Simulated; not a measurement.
# KOH (SMILES [OH][K]) at 6 levels

We compute a comparison of 6 runs (B2PLYP/STO-3G, SVWN5/STO-3G, UPBE0/STO-3G, r2SCAN0/STO-3G, CCSDT/STO-3G, CCSD/STO-3G) of KOH. 

The results are computed with an electronic-structure code.

62 further runs of the same task are left out: 10 that didn't finish, 52 set aside as unsound or not needed.

## 1. The structure to begin with

KOH: 3 atoms, total charge 0, spin state singlet. SMILES: `[OH][K]`. The H3–O1 distance was set to 1.909 Å, away from the relaxed value. At this shape a bond of the SMILES string is far longer than usual.

Bond lengths: O1–K2 2.210 Å.

## 2. A single-point energy at B2PLYP/STO-3G (run 1)

The input, input.yaml:

```yaml
crystal:
  periodic: [false, false, false]
  atoms:
    - {symbol: O, position_ang: [0.464218, -0.110403, 0.241909]}
    - {symbol: K, position_ang: [2.392618, -0.472803, 1.258209]}
    - {symbol: H, position_ang: [-1.201800, 0.204000, -0.635700]}
basis:
  gaussian: {orbitals: STO-3G}
total_charge: 0
hamiltonian: {xc: {name: B2PLYP}}
correlation: {frozen_orbitals: {H: 0, K: 5, O: 1}}
accuracy: high
```

Launch:

```
dft run input.yaml --threads 1 --pin off --max-ram 2610MiB --events-out events.jsonl --progress --plain --runs-dir runs
```

Standard output:

```text
Warning: RAYON_NUM_THREADS=1 ignored (pool sized by the plan → 1); use --threads N
Functional definition: B2PLYP
  name "B2PLYP"
  parameter a = 0.53
  parameter c = 0.27
  exchange = (1 - a)*b88_x + a*exact_x
  correlation = (1 - c)*lyp_c + c*(mp2_os + mp2_ss)
379 factors; integrals over basis functions are off by at most 1.7e-7 eV
mean field evaluation 1: about -18166.7534 eV, gradient 4.0e1 eV
mean field evaluation 2: about -18166.7611 eV, gradient 4.0e1 eV
mean field evaluation 4: about -18175.1031 eV, gradient 8.5e0 eV
mean field evaluation 8: about -18175.8308 eV, gradient 2.2e-1 eV
mean field evaluation 16: about -18175.8283 eV, gradient 6.2e-5 eV
mean field evaluation 32: about -18086.4376 eV, gradient 6.5e1 eV
mean field evaluation 64: about -18175.8283 eV, gradient 2.5e-8 eV
mean field -18175.82828236 eV, -667.9493693577 hartree, gradient 2.5e-8 eV, S^2 0.000000; 2 other end points of the search recorded, 0 dependent functions left out; unrestricted orbitals would lower it
6 core orbitals not correlated: weight in the atoms' cores, before any rotation towards them, 1.000 or more for the frozen orbitals, at most 0.000 for the correlated occupied ones
reference -18175.82830039 eV, -667.9493700203 hartree; 8, 8 occupied and 5, 5 virtual orbitals, 379 factors
second order -4.47011810 eV of doubles, -0.00000000 eV of singles
Total energy: -18177.03523227 eV, -667.9937239491 hartree
```

It took 2.2 s on 1 thread of Arm Neoverse V1, shared host; peak memory 0.11 GiB.

## 3. The energy at SVWN5/STO-3G (run 2)

The input, run.yaml:

```yaml
crystal:
  periodic: [false, false, false]
  atoms:
    - {symbol: O, position_ang: [0.464218, -0.110403, 0.241909]}
    - {symbol: K, position_ang: [2.392618, -0.472803, 1.258209]}
    - {symbol: H, position_ang: [-1.201800, 0.204000, -0.635700]}
basis:
  gaussian:
    orbitals: STO-3G
hamiltonian:
  xc: {name: SVWN5}
accuracy: high
```

Launch:

```
dft run run.yaml --threads 1 --pin off --max-ram 2610MiB --events-out events.jsonl --progress --plain --runs-dir runs
```

Standard output, cut to the lines that bear on the results:

```text
Warning: RAYON_NUM_THREADS=1 ignored (pool sized by the plan → 1); use --threads N
Functional definition: SVWN5
  name "SVWN5"
[...]
379 factors; integrals over basis functions are off by at most 1.7e-7 eV
[...]
mean field -18121.31176184 eV, -665.9459241813 hartree, gradient 9.1e-9 eV, S^2 0.000000; 6 other end points of the search recorded, 0 dependent functions left out
reference -18121.31176401 eV, -665.9459242610 hartree; 14, 14 occupied and 5, 5 virtual orbitals, 379 factors
Total energy: -18121.31176401 eV, -665.9459242610 hartree
```

Run time: 22 s. Hardware: 1 thread of Arm Neoverse V1, shared host; peak memory 0.1 GiB.

## 4. A single-point energy at UPBE0/STO-3G (run 3)

The input, in.yaml:

```yaml
crystal:
  periodic: [false, false, false]
  atoms:
    - {symbol: O, position_ang: [0.464218, -0.110403, 0.241909]}
    - {symbol: K, position_ang: [2.392618, -0.472803, 1.258209]}
    - {symbol: H, position_ang: [-1.201800, 0.204000, -0.635700]}
basis:
  gaussian:
    orbitals: STO-3G
magnetization:
  spin_polarized: true
hamiltonian:
  xc: pbe0
accuracy: high
```

Launch:

```
dft run in.yaml --threads 1 --pin off --max-ram 2610MiB --events-out events.jsonl --progress --plain --runs-dir runs
```

Standard output, cut to the lines that bear on the results:

```text
Warning: RAYON_NUM_THREADS=1 ignored (pool sized by the plan → 1); use --threads N
Functional definition: PBE0
  name "PBE0"
[...]
379 factors; integrals over basis functions are off by at most 1.7e-7 eV
[...]
mean field -18179.81522867 eV, -668.0958869324 hartree, gradient 3.1e-8 eV, S^2 1.233454; 11 other end points of the search recorded, 0 dependent functions left out
reference -18179.81523047 eV, -668.0958869983 hartree; 14, 14 occupied and 5, 5 virtual orbitals, 379 factors
Total energy: -18179.81523047 eV, -668.0958869983 hartree
```

It took 47 s on 1 thread of Arm Neoverse V1, shared host; peak memory 0.15 GiB.

Runs 4 to 5 aren't shown in full; the table further down has their settings and results.

## 5. A single-point energy at CCSD/STO-3G (run 6)

in.yaml, as its differences from that of step 4:

```diff
@@ -9,6 +9,7 @@
     orbitals: STO-3G
-magnetization:
-  spin_polarized: true
-hamiltonian:
-  xc: pbe0
+correlation:
+  method: ccsd
+  frozen_orbitals: {H: 0, K: 5, O: 1}
 accuracy: high
+scf:
+  omitted_lower_state_checks: [cluster_reference, increment]
```

Launch:

```
dft run in.yaml --threads 1 --pin off --max-ram 2610MiB --events-out events.jsonl --progress --plain --runs-dir runs
```

Standard output:

```text
Warning: RAYON_NUM_THREADS=1 ignored (pool sized by the plan → 1); use --threads N
[... 13 lines left out ...]
6 core orbitals not correlated: weight in the atoms' cores, before any rotation towards them, 1.000 or more for the frozen orbitals, at most 0.000 for the correlated occupied ones
[... 50 lines left out ...]
Total energy: -18158.46185017 eV, -667.3111647463 hartree
Checks for a lower state left out: cluster_reference, increment
```

Wall time 0.28 s (1 thread of Arm Neoverse V1, shared host).

## 6. Overview of the runs

```csv
run,level,frozen core orbitals,energy (Eh),wall time
1,B2PLYP/STO-3G,6,-667.993724,2.2 s
2,SVWN5/STO-3G,–,-665.945924,22 s
3,UPBE0/STO-3G,–,-668.095887,47 s
4,r2SCAN0/STO-3G,–,-668.215957,4.2 s
5,CCSDT/STO-3G,6,-667.322496,0.75 s
6,CCSD/STO-3G,6,-667.311165,0.28 s
```

## 7. What came out

| quantity | value |
| --- | --- |
| run 6: total energy | -667.31116 Eh |
| run 6: correlation energy (6 core orbitals frozen) | -142.9 mEh |
| run 6: T1 diagnostic | 0.049 |

In words: Totals of different functionals can't be ranked against each other. In run 6 the T1 diagnostic is large, so a single reference may not serve. In runs 1, 5, 6 the log says that unrestricted orbitals would lower the reference, so the values rest on an unstable closed-shell determinant (other closed-shell runs at this shape may share the fault). In runs 1, 2, 3, 4, 5, 6 the basis is minimal, so the values are rough. Spin contamination of the reference: run 3 ⟨S²⟩ = 1.23. Where it is this large, the reference is a mixture of spin states, and values that rest on it are in doubt. All runs together took 77 s, the longest 47 s.
